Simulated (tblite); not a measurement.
# CH5NOSi2 (SMILES N#C[SiH2]O[SiH3]): GFN1-xTB

What is the energy change on altering one bond length of CH5NOSi2 at GFN1-xTB? 

The calculation is run with tblite 0.8.0.

28 further runs of the same task are left out: 28 set aside as unsound or not needed.

## 1. The system as given

CH5NOSi2 has 10 atoms, charge 0, and is taken as a singlet. SMILES: `N#C[SiH2]O[SiH3]`. The shape is that of a GFN2-xTB optimisation. This is one conformer, not always the lowest.

Bond lengths: N1–C2 1.145 Å, C2–Si3 1.873 Å, Si3–O4 1.610 Å, O4–Si5 1.628 Å, Si3–H6 1.459 Å, Si3–H7 1.459 Å, Si5–H8 1.460 Å, Si5–H9 1.459 Å, Si5–H10 1.460 Å. Some angles: N1–C2–Si3 179.6°, C2–Si3–O4 108.0°, Si3–O4–Si5 167.8°, C2–Si3–H6 108.1°, C2–Si3–H7 107.6°, O4–Si3–H6 107.4°, O4–Si3–H7 108.6°, O4–Si5–H8 104.8°, O4–Si5–H9 107.4°, O4–Si5–H10 105.5°.

## 2. Energy and forces at GFN1-xTB

File script.py:

```python
"""GFN1-xTB energy and gradient with ASE"""
import json
import numpy as np
from ase import Atoms
from tblite.ase import TBLite
from ase.units import Hartree
from ase.units import Debye

atoms = Atoms(
    symbols=["N", "C", "Si", "O", "Si", "H", "H", "H", "H", "H"],
    positions=[
        [-2.659050, -0.625560, 1.813540],
        [-1.791560, 0.018120, 1.432450],
        [-0.376920, 1.080890, 0.818350],
        [0.420400, 0.245830, -0.303990],
        [1.081390, -0.872640, -1.284280],
        [-0.943840, 2.256260, 0.165600],
        [0.518770, 1.316910, 1.945950],
        [0.989900, -0.296750, -2.623030],
        [0.301140, -2.096890, -1.137770],
        [2.459780, -1.026180, -0.826830],
    ],
)
start = atoms.get_positions()

atoms.calc = TBLite(
    method="GFN1-xTB",
    charge=0,
    multiplicity=1,
    accuracy=0.1,
    spin_polarization=1.0,
    verbosity=0,
)
print(f"E: {atoms.get_potential_energy() / Hartree:.6f} Eh")
print(f"Dipole: {np.linalg.norm(atoms.get_dipole_moment()) / Debye:.4f} D")
print("Charges:", np.round(atoms.get_charges(), 4))
print("Forces (eV/angstrom):")
for a, F in zip(atoms, atoms.get_forces()):
    print(f"{a.symbol:<2} {F[0]:11.6f} {F[1]:11.6f} {F[2]:11.6f}")
json.dump(dict(energy=atoms.get_potential_energy(), forces=atoms.get_forces().tolist(), dipole=atoms.get_dipole_moment().tolist(), charges=atoms.get_charges().tolist(),
               symbols=atoms.get_chemical_symbols(), start=start.tolist(), final=atoms.positions.tolist()), open("results.json", "w"))
```

Launch:

```sh
$ python script.py
```

What it wrote:

```text
E: -16.547006 Eh
Dipole: 3.0009 D
Charges: [-0.2666  0.1345  0.4012 -0.3583  0.3943 -0.0543 -0.0549 -0.066  -0.0632
 -0.0667]
Forces (eV/angstrom):
N    -1.159623   -0.856092    0.513885
C     1.234065    0.967472   -0.524379
Si   -0.692228    0.764215    0.899302
O     0.076565   -0.114999   -0.066589
Si    0.510724   -0.541546   -0.695095
H     0.120145   -0.125105    0.201587
H    -0.169311    0.064379   -0.193286
H     0.078508   -0.212084    0.126967
H     0.175192    0.132546   -0.094508
H    -0.174037   -0.078786   -0.167885
```

It took 0.22 s on 1 thread of Intel Xeon Platinum 8259CL at 2.50GHz (Skylake/Cascade Lake), shared host.

## 3. The distorted shape at the same level

File molecule.xyz:

```xyz
10

N     -2.268918    -0.013423     1.740284
C     -1.401428     0.630257     1.359194
Si     0.013212     1.693027     0.745094
O      0.810532     0.857967    -0.377246
Si     1.471522    -0.260503    -1.357536
H     -0.553708     2.868397     0.092344
H      0.908902     1.929047     1.872694
H      1.380032     0.315387    -2.696286
H      0.301140    -2.096890    -1.137770
H      2.849912    -0.414043    -0.900086
```

File job.py:

```python
import json
import numpy as np
from tblite.interface import Calculator
from tblite.interface import symbols_to_numbers

symbols = list(map(str, np.loadtxt("molecule.xyz", skiprows=2, usecols=0, dtype=str, ndmin=1)))
numbers = np.array(symbols_to_numbers(symbols))
positions = np.loadtxt("molecule.xyz", skiprows=2, usecols=(1, 2, 3), ndmin=2) / 0.529177210903

calc = Calculator("GFN1-xTB", numbers, positions, charge=0, uhf=0)
calc.set("accuracy", 0.1)
calc.add("spin-polarization", 1.0)
res = calc.singlepoint()

print(f"E(total): {res.get('energy') * 27.211386:.8f} eV")
eps = np.atleast_2d(res.get("orbital-energies")) * 27.211386
occ = np.atleast_2d(res.get("orbital-occupations"))
filled = occ.sum(axis=0) if eps.shape[0] == 1 else occ[0]
homo = np.nonzero(filled > 0.5)[0].max()
print("  MO   occupation   energy/eV")
for i in range(max(0, homo - 4), min(eps.shape[1], homo + 5)):
    print(f"{i + 1:4d} {filled[i]:10.4f} {eps[0, i]:12.4f}")
mu = res.get("dipole") * 2.541746
print(f"dipole: {np.linalg.norm(mu):.4f} D, components " + " ".join(f"{c:.4f}" for c in mu))
q = res.get("charges")
g = res.get("gradient")
print("atom     charge      dE/dx        dE/dy        dE/dz   (Eh/bohr)")
for i, s in enumerate(symbols):
    print(f"{s:<2}{i + 1:<3} {q[i]:9.4f} {g[i, 0]:12.7f} {g[i, 1]:12.7f} {g[i, 2]:12.7f}")
print(f"gradient norm {np.linalg.norm(g):.6f} Eh/bohr")
out = {k: np.asarray(res.get(k)).tolist() for k in ("energy", "gradient", "charges", "dipole", "orbital-energies", "orbital-occupations")}
out.update(symbols=symbols, positions=(positions * 0.529177210903).tolist())
json.dump(out, open("results.json", "w"))
```

Launch:

```sh
$ python job.py
```

What it wrote:

```text
------------------------------------------------------------
  cycle        total energy    energy error   density error
------------------------------------------------------------
      1     -16.22866800132  -1.6408746E+01   3.9412760E-01
      2     -16.44335312288  -2.1468512E-01   2.4084470E-01
      3     -16.46544020778  -2.2087085E-02   1.2932943E-01
      4     -16.47597052566  -1.0530318E-02   3.3176682E-02
      5     -16.47745264807  -1.4821224E-03   5.0787611E-03
      6     -16.47748238628  -2.9738215E-05   2.1524223E-03
      7     -16.47749261212  -1.0225841E-05   2.0505641E-04
      8     -16.47749271080  -9.8674057E-08   3.7027835E-05
      9     -16.47749271538  -4.5843151E-09   1.4843440E-05
     10     -16.47749271601  -6.3477046E-10   8.5094446E-06
     11     -16.47749271630  -2.8880009E-10   2.6906346E-06
     12     -16.47749271634  -3.3274716E-11   8.8865430E-07
------------------------------------------------------------

 total:                                   0.016 sec
E(total): -448.37541462 eV
  MO   occupation   energy/eV
  10     1.0000     -13.3903
  11     1.0000     -12.8256
  12     1.0000     -12.5487
  13     1.0000     -12.3379
  14     1.0000     -11.4455
  15     0.0000      -7.1676
  16     0.0000      -7.1602
  17     0.0000      -6.4052
  18     0.0000      -5.2137
dipole: 4.5334 D, components 3.3327 2.7863 -1.2967
atom     charge      dE/dx        dE/dy        dE/dz   (Eh/bohr)
N 1     -0.2637    0.0225703    0.0164666   -0.0100859
C 2      0.1353   -0.0242166   -0.0187856    0.0103891
Si3      0.4016    0.0142322   -0.0144346   -0.0180149
O 4     -0.3544   -0.0025098    0.0071335    0.0041625
Si5      0.4284    0.0166958    0.0465517    0.0062201
H 6     -0.0555   -0.0024000    0.0023535   -0.0037992
H 7     -0.0560    0.0031569   -0.0012914    0.0037489
H 8     -0.0486    0.0020743    0.0073385   -0.0016053
H 9     -0.1381   -0.0343964   -0.0512058    0.0075910
H 10    -0.0491    0.0047933    0.0058736    0.0013939
gradient norm 0.096220 Eh/bohr
```

It took 0.18 s on 1 thread of Intel Xeon Platinum 8259CL at 2.50GHz (Skylake/Cascade Lake), shared host.

## 4. Results

At GFN1-xTB:

| quantity | value |
| --- | --- |
| first shape: total energy | -16.54701 Eh |
| first shape: dipole moment | 3.00 D |
| first shape: largest force on an atom | 1.653 eV/Å |
| distorted shape: total energy | -16.47749 Eh |
| distorted shape: dipole moment | 4.53 D |
| distorted shape: HOMO energy | -11.45 eV |
| distorted shape: LUMO energy | -7.17 eV |
| distorted shape: HOMO–LUMO gap | 4.28 eV |
| distorted shape: largest force on an atom | 3.196 eV/Å |
| energy change with the Si5–H9 bond stretched from 1.459 to 2.189 Å | 1.892 eV |

With the Si5–H9 bond stretched from 1.459 to 2.189 Å the energy rises by 1.89 eV (44 kcal/mol). The first shape isn't relaxed at this level, so the change isn't measured from a minimum. The largest force (first shape) is 1.65 eV/Å: the shape isn't a stationary point for this species at this level. Mulliken charges (first shape) run from -0.36 on O4 to +0.40 on Si3.
